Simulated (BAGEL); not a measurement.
**C2H6Ge (SMILES C=[CH][GeH3]) at HF/def2-SVP (density fitting with qzvpp-jkfit)**

What is the vertical ionisation energy of C2H6Ge at HF/def2-SVP (density fitting with qzvpp-jkfit)? 

The calculation is run with BAGEL 1.2.2.

5 further runs of the same task are left out: 5 that didn't finish. Runs told in other sessions of the task aren't counted.

**1. The system as given**

C2H6Ge: 9 atoms, total charge 0, spin state singlet. SMILES: `C=[CH][GeH3]`. Geometry: relaxed at PBE0-D4/def2-TZVP.

Bond lengths: C1–C2 1.327 Å, C2–Ge3 1.938 Å, C1–H4 1.086 Å, C1–H5 1.087 Å, C2–H6 1.088 Å, Ge3–H7 1.539 Å, Ge3–H8 1.538 Å, Ge3–H9 1.539 Å. Some angles: C1–C2–Ge3 123.1°, C1–C2–H6 118.8°, Ge3–C2–H6 118.1°, C2–C1–H4 122.0°, C2–C1–H5 121.9°, C2–Ge3–H7 110.6°, C2–Ge3–H8 108.6°, C2–Ge3–H9 110.6°, H4–C1–H5 116.1°, H7–Ge3–H8 109.5°.

**2. A single-point energy at HF/def2-SVP (density fitting with qzvpp-jkfit)**

calc.json

```json
{ "bagel" : [

{
  "title" : "molecule",
  "basis" : "svp",
  "df_basis" : "qzvpp-jkfit",
  "angstrom" : "true",
  "geometry" : [
    { "atom" : "C", "xyz" : [   -0.771400,    0.825400,   -1.091100 ] },
    { "atom" : "C", "xyz" : [    0.063900,    0.755000,   -0.061900 ] },
    { "atom" : "Ge", "xyz" : [    0.543400,   -0.913900,    0.798700 ] },
    { "atom" : "H", "xyz" : [   -1.239200,   -0.059100,   -1.514400 ] },
    { "atom" : "H", "xyz" : [   -1.027000,    1.772100,   -1.559600 ] },
    { "atom" : "H", "xyz" : [    0.503100,    1.673900,    0.320600 ] },
    { "atom" : "H", "xyz" : [    2.061800,   -1.150800,    0.712600 ] },
    { "atom" : "H", "xyz" : [   -0.196900,   -2.060900,    0.091100 ] },
    { "atom" : "H", "xyz" : [    0.150900,   -0.888300,    2.286800 ] }
  ]
},
{ "title" : "hf" },
{ "title" : "print", "file" : "orbitals.molden", "orbitals" : "true" }

]}
```

Started as:

```console
$ BAGEL_NUM_THREADS=1 BAGEL calc.json > calc.out
```

Output:

```text
* using 1 threads per process

  ===============================================================
  ===============================================================

  *** Geometry ***

  { "atom" : "C", "xyz" : [     -1.457735,      1.559780,     -2.061880 ] },
  { "atom" : "C", "xyz" : [      0.120753,      1.426743,     -0.116974 ] },
  { "atom" : "Ge", "xyz" : [      1.026877,     -1.727021,      1.509324 ] },
  { "atom" : "H", "xyz" : [     -2.341749,     -0.111683,     -2.861801 ] },
  { "atom" : "H", "xyz" : [     -1.940749,      3.348784,     -2.947217 ] },
  { "atom" : "H", "xyz" : [      0.950721,      3.163213,      0.605846 ] },
  { "atom" : "H", "xyz" : [      3.896237,     -2.174697,      1.346619 ] },
  { "atom" : "H", "xyz" : [     -0.372087,     -3.894537,      0.172154 ] },
  { "atom" : "H", "xyz" : [      0.285160,     -1.678644,      4.321426 ] },

  Number of auxiliary basis functions:      524

  Since a DF basis is specified, we compute 2- and 3-index integrals:
    o Being stored without compression. Storage requirement is 0.034 GB

  Number of basis functions:       90
  Number of electrons      :       50

    * METHOD: MOLECULE                             0.26

  *** RHF ***

  === Nuclear Repulsion ===
   173.1679855131

      * DIIS with orbital gradients will be used.

  === RHF iteration (svp) ===
      0      -2154.14183901          0.01196590           0.08
      1      -2154.22496795          0.00510120           0.08
      2      -2154.23791241          0.00114678           0.08
      3      -2154.23889685          0.00019304           0.08
      4      -2154.23891659          0.00005930           0.08
      5      -2154.23891970          0.00001394           0.08
      6      -2154.23892000          0.00000540           0.08
      7      -2154.23892005          0.00000156           0.08
      8      -2154.23892005          0.00000067           0.08
      9      -2154.23892005          0.00000012           0.08
     10      -2154.23892005          0.00000004           0.08
     11      -2154.23892005          0.00000001           0.08
     12      -2154.23892005          0.00000000           0.08
    * SCF iteration converged.

    * Permanent dipole moment:
           (    0.095544,    -0.196270,     0.148869) a.u.

    * METHOD: HF                                   1.24

    * METHOD: PRINT                                0.01

  ===============================================================
```

Wall time 1.6 s (1 thread of Arm Neoverse V2, shared host).

**3. The doublet cation, same level**

job.json

```json
{ "bagel" : [

{
  "title" : "molecule",
  "basis" : "svp",
  "df_basis" : "qzvpp-jkfit",
  "angstrom" : true,
  "geometry" : [
    { "atom" : "C", "xyz" : [      -0.771400,       0.825400,      -1.091100 ] },
    { "atom" : "C", "xyz" : [       0.063900,       0.755000,      -0.061900 ] },
    { "atom" : "Ge", "xyz" : [       0.543400,      -0.913900,       0.798700 ] },
    { "atom" : "H", "xyz" : [      -1.239200,      -0.059100,      -1.514400 ] },
    { "atom" : "H", "xyz" : [      -1.027000,       1.772100,      -1.559600 ] },
    { "atom" : "H", "xyz" : [       0.503100,       1.673900,       0.320600 ] },
    { "atom" : "H", "xyz" : [       2.061800,      -1.150800,       0.712600 ] },
    { "atom" : "H", "xyz" : [      -0.196900,      -2.060900,       0.091100 ] },
    { "atom" : "H", "xyz" : [       0.150900,      -0.888300,       2.286800 ] }
  ]
},

{
  "title" : "uhf",
  "charge" : 1,
  "nopen" : 1
},

{
  "title" : "print",
  "file" : "orbitals.molden",
  "orbitals" : true
}

]}
```

Started as:

```console
$ BAGEL_NUM_THREADS=1 BAGEL job.json > job.out
```

Output:

```text
* using 1 threads per process

  ===============================================================
  ===============================================================

  *** Geometry ***

  { "atom" : "C", "xyz" : [     -1.457735,      1.559780,     -2.061880 ] },
  { "atom" : "C", "xyz" : [      0.120753,      1.426743,     -0.116974 ] },
  { "atom" : "Ge", "xyz" : [      1.026877,     -1.727021,      1.509324 ] },
  { "atom" : "H", "xyz" : [     -2.341749,     -0.111683,     -2.861801 ] },
  { "atom" : "H", "xyz" : [     -1.940749,      3.348784,     -2.947217 ] },
  { "atom" : "H", "xyz" : [      0.950721,      3.163213,      0.605846 ] },
  { "atom" : "H", "xyz" : [      3.896237,     -2.174697,      1.346619 ] },
  { "atom" : "H", "xyz" : [     -0.372087,     -3.894537,      0.172154 ] },
  { "atom" : "H", "xyz" : [      0.285160,     -1.678644,      4.321426 ] },

  Number of auxiliary basis functions:      524

  Since a DF basis is specified, we compute 2- and 3-index integrals:
    o Being stored without compression. Storage requirement is 0.034 GB

  Number of basis functions:       90
  Number of electrons      :       50

    * METHOD: MOLECULE                             0.25

  *** Open-shell HF ***

  === Nuclear Repulsion ===
   173.1679855131

      * DIIS with orbital gradients will be used.

  === UHF iteration (svp) ===
      0      -2153.76442499          0.02093884           0.14
      1      -2153.86545615          0.01295843           0.14
      2      -2153.89278508          0.00589338           0.14
      3      -2153.90277948          0.00275774           0.15
      4      -2153.90889848          0.00132956           0.14
      5      -2153.91117249          0.00056745           0.15
      6      -2153.91149465          0.00011904           0.14
      7      -2153.91161831          0.00004448           0.15
      8      -2153.91165848          0.00002531           0.17
      9      -2153.91168759          0.00001540           0.16
     10      -2153.91170054          0.00000650           0.16
     11      -2153.91170183          0.00000208           0.17
     12      -2153.91170185          0.00000086           0.16
     13      -2153.91170186          0.00000051           0.15
     14      -2153.91170187          0.00000036           0.15
     15      -2153.91170187          0.00000022           0.15
     16      -2153.91170187          0.00000016           0.15
     17      -2153.91170187          0.00000010           0.14
     18      -2153.91170187          0.00000007           0.14
     19      -2153.91170187          0.00000005           0.14
     20      -2153.91170187          0.00000004           0.14
     21      -2153.91170187          0.00000002           0.15
     22      -2153.91170187          0.00000001           0.16
     23      -2153.91170187          0.00000001           0.14
    * SCF iteration converged.

    * S^2 (UHF) is 0.7549

    * Permanent dipole moment:
           (    0.898773,    -1.765220,     1.387569) a.u.

    * METHOD: UHF                                  3.79

    * METHOD: PRINT                                0.01

  ===============================================================
```

Run time: 4.2 s. Hardware: 1 thread of Arm Neoverse V2, shared host.

**4. Summary of results**

Level: HF/def2-SVP (density fitting with qzvpp-jkfit).

```
                                          quantity           value
                      singlet C2H6Ge: total energy  -2154.23892 Eh
                     singlet C2H6Ge: dipole moment          0.67 D
                       singlet C2H6Ge: HOMO energy       -10.36 eV
                       singlet C2H6Ge: LUMO energy         3.78 eV
                     singlet C2H6Ge: HOMO–LUMO gap        14.14 eV
                      doublet cation: total energy  -2153.91170 Eh
                              doublet cation: ⟨S²⟩           0.755
vertical ionisation energy (to the doublet cation)        8.904 eV
```

What this shows: The vertical ionisation energy comes to 8.90 eV (205 kcal/mol). −ε(HOMO) before ionisation, 10.36 eV, is 1.45 eV above this ionisation energy.
